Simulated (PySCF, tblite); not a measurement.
# C5H14BP: geometry, infrared bands and NMR shifts

Wanted: the infrared bands and NMR shifts of C5H14BP (`[BH3-][P+](C)(C)C1CC1`), by calculation.

Computed with tblite 0.8.0 and PySCF 2.14.0, with density-fitted response routines of our own, on a single molecule in the gas phase. Atoms are numbered from 0 throughout.

## 1. Starting geometry

21 atoms, charge 0, multiplicity 1; geometry from: force field or distance geometry start.

Bonds of the start (Å): B0–P1 1.90, P1–C2 1.81, P1–C3 1.79, P1–C4 1.78, C4–C5 1.53, C5–C6 1.50, C6–C4 1.48, B0–H7 1.18, B0–H8 1.19, B0–H9 1.20, C2–H10 1.12, C2–H11 1.11, C2–H12 1.11, C3–H13 1.12, C3–H14 1.12, C3–H15 1.12, C4–H16 1.12, C5–H17 1.12, C5–H18 1.11, C6–H19 1.13, C6–H20 1.10.

## 2. Geometry optimisation with GFN2-xTB

The job: settings as JSON, then the geometry in Å.

```
{"job": {"kind": "relax", "xc": "GFN2-xTB", "basis": "xTB"}, "charge": 0, "multiplicity": 1}
B     -0.717900    -0.916200    -1.520500
P     -0.592600     0.026800     0.121600
C     -1.800400     1.371400     0.059600
C     -1.010300    -1.099800     1.446200
C      1.013600     0.789700     0.244200
C      2.011500     0.210300    -0.758900
C      2.240800     0.103700     0.717900
H     -0.019800    -1.870100    -1.534800
H     -0.391400    -0.136100    -2.351900
H     -1.847700    -1.269200    -1.691900
H     -1.380700     2.105600    -0.672500
H     -1.848700     1.809400     1.073600
H     -2.787800     0.973100    -0.257900
H     -2.026400    -0.833400     1.823500
H     -1.166000    -2.108700     0.997400
H     -0.264700    -1.138100     2.283400
H      1.018100     1.911200     0.259600
H      1.752700    -0.765500    -1.234700
H      2.535300     0.991700    -1.351800
H      3.094300     0.727600     1.104700
H      2.179400    -0.866500     1.243000
```

Launch:

```
$ OMP_NUM_THREADS=1 python probes_run.py task.json out
```

The driver reads the jobs from task.json and runs them one after another.

The log of the run:

```text
step      E/eV     max force
  0    -586.28902    2.497
  1    -586.55954    1.042
  2    -586.67928    0.827
  3    -586.73724    0.556
  4    -586.78827    0.594
  5    -586.81077    0.500
  6    -586.82946    0.296
  7    -586.84709    0.324
  8    -586.86835    0.375
  9    -586.89121    0.438
 10    -586.91178    0.367
 11    -586.92532    0.226
 12    -586.93449    0.267
 13    -586.94668    0.341
 14    -586.96516    0.366
 15    -586.98611    0.305
 16    -587.00270    0.275
 17    -587.01560    0.299
 18    -587.02687    0.266
 19    -587.03552    0.187
 20    -587.04120    0.174
 21    -587.04477    0.145
 22    -587.04776    0.138
 23    -587.05084    0.114
 24    -587.05366    0.107
 25    -587.05578    0.097
 26    -587.05757    0.088
 27    -587.05959    0.091
 28    -587.06183    0.087
 29    -587.06389    0.104
 30    -587.06574    0.113
 31    -587.06779    0.118
 32    -587.07049    0.166
 33    -587.07378    0.164
 34    -587.07660    0.092
 35    -587.07834    0.087
 36    -587.07968    0.082
 37    -587.08133    0.132
 38    -587.08349    0.147
 39    -587.08586    0.102
 40    -587.08788    0.100
 41    -587.08951    0.092
 42    -587.09116    0.109
 43    -587.09330    0.121
 44    -587.09570    0.122
 45    -587.09819    0.120
 46    -587.10064    0.113
 47    -587.10475    0.182
 48    -587.10793    0.163
 49    -587.11064    0.093
 50    -587.11195    0.106
 51    -587.11319    0.080
 52    -587.11473    0.103
 53    -587.11754    0.117
 54    -587.12035    0.125
 55    -587.12300    0.110
 56    -587.12514    0.101
 57    -587.12660    0.181
 58    -587.12868    0.141
 59    -587.13074    0.117
 60    -587.13432    0.090
 61    -587.13654    0.103
 62    -587.14014    0.143
 63    -587.14355    0.152
 64    -587.14819    0.138
 65    -587.15255    0.144
 66    -587.14581    0.560
 67    -587.15829    0.100
 68    -587.15991    0.087
 69    -587.16205    0.093
 70    -587.16321    0.091
 71    -587.16535    0.084
 72    -587.16706    0.082
 73    -587.16853    0.074
 74    -587.16966    0.082
 75    -587.17083    0.080
 76    -587.17180    0.115
 77    -587.17309    0.072
 78    -587.17442    0.078
 79    -587.17544    0.086
 80    -587.17694    0.098
 81    -587.17821    0.103
 82    -587.17948    0.088
 83    -587.18057    0.091
 84    -587.18040    0.161
 85    -587.18241    0.118
 86    -587.18319    0.067
 87    -587.18456    0.041
 88    -587.18492    0.042
 89    -587.18539    0.046
 90    -587.18577    0.036
 91    -587.18610    0.038
 92    -587.18638    0.036
 93    -587.18665    0.040
 94    -587.18693    0.041
 95    -587.18726    0.050
 96    -587.18764    0.040
 97    -587.18805    0.059
 98    -587.18853    0.053
 99    -587.18911    0.064
100    -587.18984    0.052
101    -587.19055    0.057
102    -587.19160    0.067
103    -587.19290    0.095
104    -587.19440    0.092
105    -587.19560    0.073
106    -587.19646    0.059
107    -587.19706    0.069
108    -587.19755    0.074
109    -587.19801    0.040
110    -587.19829    0.031
111    -587.19842    0.029
112    -587.19862    0.029
113    -587.19875    0.021
114    -587.19887    0.026
115    -587.19903    0.030
116    -587.19924    0.039
117    -587.19949    0.033
118    -587.19974    0.027
119    -587.19998    0.030
120    -587.20022    0.038
121    -587.20051    0.042
122    -587.20077    0.042
123    -587.20098    0.037
124    -587.20118    0.032
125    -587.20140    0.037
126    -587.20166    0.034
127    -587.20192    0.028
128    -587.20212    0.026
129    -587.20228    0.027
130    -587.20245    0.028
131    -587.20265    0.029
132    -587.20284    0.033
133    -587.20302    0.031
134    -587.20321    0.035
135    -587.20345    0.032
136    -587.20364    0.030
137    -587.20379    0.029
138    -587.20395    0.025
139    -587.20411    0.027
140    -587.20428    0.024
141    -587.20442    0.026
142    -587.20455    0.022
143    -587.20463    0.047
144    -587.20476    0.021
145    -587.20486    0.016
146    -587.20492    0.017
147    -587.20496    0.013
148    -587.20500    0.014
149    -587.20503    0.013
150    -587.20506    0.014
151    -587.20509    0.016
152    -587.20514    0.016
153    -587.20519    0.013
154    -587.20524    0.015
155    -587.20529    0.016
156    -587.20533    0.014
157    -587.20536    0.013
158    -587.20539    0.013
159    -587.20542    0.014
160    -587.20545    0.018
161    -587.20548    0.014
162    -587.20549    0.007
```

Step by step: (not every step is listed)

```csv
step,energy from step 0 (eV),largest force (eV/Å)
0,0.0000,2.4972
1,-0.2705,1.0419
2,-0.3903,0.8272
3,-0.4482,0.5562
4,-0.4992,0.5945
5,-0.5217,0.5003
6,-0.5404,0.2958
7,-0.5581,0.3242
8,-0.5793,0.3746
22,-0.7587,0.1381
36,-0.7907,0.0821
50,-0.8229,0.1064
64,-0.8592,0.1379
78,-0.8854,0.0779
92,-0.8974,0.0358
106,-0.9074,0.0589
120,-0.9112,0.0379
134,-0.9142,0.0352
148,-0.9160,0.0142
157,-0.9163,0.0128
158,-0.9164,0.0127
159,-0.9164,0.0137
160,-0.9164,0.0178
161,-0.9165,0.0136
162,-0.9165,0.0073
```

Distances of close pairs at the start and the end, largest changes first:

```
  bond  before (Å)  after (Å)  change (Å)
 P1–C3       1.788      1.836      +0.047
C6–H19       1.126      1.080      -0.045
 P1–C4       1.782      1.825      +0.043
C5–H17       1.116      1.080      -0.036
C4–H16       1.122      1.086      -0.036
C3–H15       1.122      1.089      -0.033
C5–H18       1.112      1.080      -0.032
C2–H10       1.119      1.089      -0.030
```

The final coordinates are the input of the step that follows.

## 3. Vibrational analysis with GFN2-xTB

The job: settings as JSON, then the geometry in Å.

```
{"job": {"kind": "ir", "xc": "GFN2-xTB", "basis": "xTB"}, "charge": 0, "multiplicity": 1}
B     -0.763537    -1.308984    -1.482582
P     -0.604546    -0.108287     0.007586
C     -1.610844     1.423298    -0.103400
C     -1.138892    -0.802900     1.620452
C      1.034974     0.571088     0.433431
C      1.998322     0.821078    -0.691320
C      2.229385    -0.318843     0.240934
H     -0.063456    -2.242102    -1.234363
H     -0.425315    -0.696641    -2.448022
H     -1.925234    -1.587239    -1.490637
H     -1.261173     2.006591    -0.953357
H     -1.535781     2.019078     0.805161
H     -2.649289     1.146539    -0.276220
H     -2.169789    -1.140488     1.530096
H     -0.511549    -1.661504     1.852559
H     -1.060523    -0.067052     2.419325
H      1.048390     1.259624     1.272778
H      1.665349     0.586930    -1.691669
H      2.645193     1.684108    -0.630470
H      3.036588    -0.252130     0.955831
H      2.052807    -1.315222    -0.136585
```

The log of the run:

```text
mode    cm-1     km/mol
  1      28.2      0.76
  2     130.7      0.20
  3     142.3      5.37
  4     143.9      3.85
  5     159.4      0.01
  6     162.4      0.01
  7     181.2      0.76
  8     212.9      0.31
  9     231.0      0.00
 10     309.8      1.94
 11     329.3      2.12
 12     520.1      1.67
 13     680.0     22.56
 14     721.2     28.62
 15     727.4     19.08
 16     757.0     19.13
 17     761.1     11.07
 18     808.0      1.48
 19     808.9     14.06
 20     844.5     37.24
 21     851.6      6.34
 22     888.0     98.42
 23     912.5    107.63
 24     967.7      0.24
 25     994.0     23.51
 26    1027.4     59.11
 27    1069.1      0.01
 28    1071.2      1.35
 29    1084.7      0.63
 30    1093.2    162.65
 31    1152.3      0.04
 32    1208.9     41.85
 33    1216.6      9.91
 34    1219.1     36.87
 35    1310.3      5.59
 36    1314.7      2.71
 37    1329.9      4.70
 38    1424.1      0.14
 39    1425.8      1.18
 40    1434.7      1.69
 41    1438.4      4.72
 42    1445.9      4.47
 43    1473.9      0.86
 44    2407.3    209.72
 45    2421.9    204.95
 46    2434.4    125.00
 47    2991.4      1.06
 48    2992.2      1.89
 49    2996.8     43.30
 50    3009.3      1.78
 51    3013.2     16.18
 52    3013.7     11.86
 53    3015.0     11.13
 54    3078.3     23.99
 55    3079.2     23.05
 56    3086.7      1.56
 57    3102.2     35.45
```

Which atoms move in the most intense modes:

| cm⁻¹ | km/mol | atoms |
| --- | --- | --- |
| 888 | 98.4 | H12 18 %, H13 17 %, P1 13 % |
| 912 | 107.6 | H14 16 %, H10 16 %, H11 15 %, H15 15 % |
| 1027 | 59.1 | H16 33 %, H20 13 %, H17 12 %, C4 12 % |
| 1093 | 162.7 | H7 28 %, H8 28 %, H9 26 %, B0 16 % |
| 2407 | 209.7 | H9 80 % |
| 2422 | 204.9 | H7 56 %, H8 33 % |
| 2434 | 125.0 | H8 56 %, H7 30 %, H9 12 % |
| 2997 | 43.3 | H15 34 %, H16 30 %, H11 22 % |

## 4. NMR shieldings: PBE0/pcSseg-1

The job, as its differences from that of step 3:

```diff
@@ -1,2 +1,2 @@
-{"job": {"kind": "ir", "xc": "GFN2-xTB", "basis": "xTB"}, "charge": 0, "multiplicity": 1}
+{"job": {"kind": "nmr", "xc": "PBE0", "basis": "pcSseg-1"}, "charge": 0, "multiplicity": 1}
 B     -0.763537    -1.308984    -1.482582
```

Method: GIAO PBE0/pcSseg-1 NMR shielding, non-relativistic, gas phase.

The log of the run:

```text
coarse grid: 16824 points
cycle   1  E = -564.5626838111  dE =  6.897e-01  |g| = 5.185e-01  |ddm| = 3.878e+00
cycle   2  E = -564.5704779740  dE = -7.794e-03  |g| = 5.077e-01  |ddm| = 1.123e+00
cycle   3  E = -564.6435163554  dE = -7.304e-02  |g| = 3.977e-02  |ddm| = 5.461e-01
cycle   4  E = -564.6437905154  dE = -2.742e-04  |g| = 2.093e-02  |ddm| = 5.892e-02
cycle   5  E = -564.6439021040  dE = -1.116e-04  |g| = 3.555e-03  |ddm| = 2.365e-02
cycle   6  E = -564.6439050754  dE = -2.971e-06  |g| = 1.023e-03  |ddm| = 4.745e-03
final grid: 154384 points
cycle   7  E = -564.6867418283  dE = -5.311e-05  |g| = 1.046e-02  |ddm| = 4.184e-02
cycle   8  E = -564.6867362391  dE =  5.589e-06  |g| = 1.167e-02  |ddm| = 1.755e-02
cycle   9  E = -564.6867699336  dE = -3.369e-05  |g| = 7.408e-04  |ddm| = 9.310e-03
cycle  10  E = -564.6867700826  dE = -1.491e-07  |g| = 2.117e-04  |ddm| = 1.042e-03
cycle  11  E = -564.6867700942  dE = -1.153e-08  |g| = 6.173e-05  |ddm| = 2.550e-04
cycle  12  E = -564.6867700951  dE = -9.152e-10  |g| = 1.489e-05  |ddm| = 7.252e-05
converged SCF energy = -564.6867700951

GIAO shielding tensors (ppm)
atom      isotropic    diamagn.    paramagn.     s11        s22        s33       span
  0 B      153.300     190.976     -37.675    148.964    150.432    160.505     11.542
  1 P      319.666     968.544    -648.878    275.041    328.225    355.733     80.692
  2 C      170.017     255.075     -85.058    158.838    162.333    188.881     30.043
  3 C      169.950     255.113     -85.163    158.666    162.367    188.817     30.151
  4 C      174.886     257.533     -82.647    145.079    157.730    221.849     76.770
  5 C      182.793     254.097     -71.304    155.414    178.755    214.208     58.794
  6 C      182.963     254.049     -71.086    155.719    178.811    214.359     58.640
  7 H       31.473      30.526       0.947     27.628     30.369     36.421      8.793
  8 H       31.466      30.508       0.959     27.663     30.245     36.491      8.828
  9 H       31.317      30.257       1.060     27.633     29.621     36.697      9.064
 10 H       30.246      31.998      -1.752     25.577     28.413     36.750     11.173
 11 H       30.564      32.326      -1.762     26.375     28.270     37.047     10.672
 12 H       30.443      31.059      -0.616     25.821     27.681     37.826     12.005
 13 H       30.465      31.103      -0.638     25.869     27.692     37.833     11.964
 14 H       30.252      32.029      -1.777     25.621     28.404     36.730     11.109
 15 H       30.577      32.375      -1.798     26.395     28.279     37.056     10.662
 16 H       31.184      34.570      -3.386     24.088     28.926     40.537     16.448
 17 H       30.918      32.294      -1.376     23.845     29.723     39.187     15.342
 18 H       31.027      30.992       0.035     25.190     25.882     42.010     16.819
 19 H       31.035      31.012       0.023     25.194     25.891     42.020     16.826
 20 H       30.939      32.328      -1.389     23.922     29.696     39.199     15.277
```

It took 1.9 min on 1 thread, shared host.

The references, computed at this level on geometries of the same kind, shield at (ppm): 1H TMS 31.72, 13C TMS 186.9, 31P H3PO4 318.4, 11B BF3·OEt2 100.1. Their shielding less the atom's gives the shift. The references are single molecules in the gas phase, so shifts against H2O, NH3, PH3, H3PO4 or CFCl3 are not on the usual liquid scales and can be off by tens of ppm. Atoms listed in one row are averaged.

```
                       atoms                               environment  σ (ppm)  δ (ppm)  δ scaled to CDCl3
                      C2, C3                 methyl carbon bonded to P    170.0     16.9               14.6
                          C4                three-membered-ring carbon    174.9     12.0                9.8
                      C5, C6                three-membered-ring carbon    182.9      4.0                2.0
H10, H11, H12, H13, H14, H15   hydrogen on a methyl carbon bonded to P    30.42     1.29               1.32
                    H17, H20  hydrogen on a three-membered-ring carbon    30.93     0.79               0.85
                    H18, H19  hydrogen on a three-membered-ring carbon    31.03     0.69               0.75
                         H16  hydrogen on a three-membered-ring carbon    31.18     0.53               0.61
                  H7, H8, H9           hydrogen on a boron bonded to P    31.42     0.30                  –
                          B0                    boron bonded to P, 3 H    153.3    -53.2                  –
                          P1               phosphorus bonded to 3 C, B    319.7     -1.3                  –
```

The scaled column applies a straight-line fit of computed shieldings to shifts measured in CDCl3 (root-mean-square error 0.16 ppm for H, 1.9 ppm for C).

Charges from the same density, by scheme (e):

```
 atoms  Mulliken    IAO  Hirshfeld  ESP fit
    B0     -0.18  -0.69      -0.17    -0.31
    P1      0.24   1.07       0.39     0.80
C2, C3     -0.41  -0.63      -0.15    -0.74
    C4     -0.43  -0.35      -0.08    -0.23
C5, C6     -0.18  -0.28      -0.08    -0.25
```

Mayer bond orders: B0–P1 0.86, P1–C2 0.99, P1–C3 0.99, P1–C4 0.91, C4–C5 0.94, C5–C6 0.99, C6–C4 0.94.

Ring of atoms C4, C5, C6: NICS(0) -45.0, NICS(1) -9.0, NICS(1)zz -24.9 ppm (means of both faces).

In rings of three or four atoms NICS is ruled by the nearby σ bonds, so it says little on aromaticity.

The fields below are evaluated on a grid from the run's orbitals.

Frontier orbitals at PBE0/pcSseg-1, with the share of their density that lies nearest to each atom:

```csv
orbital,energy (eV),lies on
HOMO,-8.12,"H7, H8 about 33 % each; B0 17 %"
LUMO,0.97,"H16 22 %; H11, H15 about 13 % each; H18, H19 about 7 % each"
```

ELF in a plane through or near 6 of the atoms.

Ten even steps from '0' (0.00) to '9' (1.00):
```
0000000000000000000000000000
0000000000000000000000000000
0000000000000000000000000000
0000000000000000000000000000
0000000000000001587200000000
0000000000010007999810000000
0000023100111007999710000000
0000699951221005888543100000
0001899986653015544999810000
0000699975642126747999920000
0000024578710023434899500000
0000003799910022200111000000
0000003899800232100000000000
0000000264006999622210000000
0000000000059999822421000000
0000000000079999711210000000
0000000000037997400000000000
0000000000000121000000000000
0000000000000000000000000000
0000000000000000000000000000
```
The map spans 10.9 Å across and 9.9 Å up, centred on the molecule. Atoms in the plane (x, y in Å): C2 (1.4, 0.7), H8 (0.2, -2.4), H11 (1.4, 1.8), H12 (2.5, 0.4), H17 (-1.9, -0.9), H18 (-2.9, 0.7).

On the surface of density 0.002 e/bohr³ the electrostatic potential runs from -1.51 to 1.21 V.

## 5. What came out

```
                                                               quantity                             value
                              strongest single infrared mode (GFN2-xTB)             2407 cm⁻¹, 210 km/mol
                                           zero-point energy (GFN2-xTB)                    109.6 kcal/mol
13C shifts against TMS (PBE0/pcSseg-1, means over atoms taken as alike)               16.9, 12.0, 4.0 ppm
 1H shifts against TMS (PBE0/pcSseg-1, means over atoms taken as alike)  1.29, 0.79, 0.69, 0.53, 0.30 ppm
                            11B shifts against BF3·OEt2 (PBE0/pcSseg-1)                         -53.2 ppm
                               31P shifts against H3PO4 (PBE0/pcSseg-1)                          -1.3 ppm
                                  surface potential, least and greatest                -1.51 V and 1.21 V
```

What this shows: Relaxing lowered the energy by 0.916 eV in 162 steps; the close pair that moved most is P1–C3, from 1.788 to 1.836 Å. No mode is imaginary among the 57: a minimum at this level. The strongest single mode, at 2407 cm⁻¹, moves mainly H9. GFN2-xTB is a fitted tight-binding method: band positions and strengths are rough. Its intensities can rank the bands wrongly.
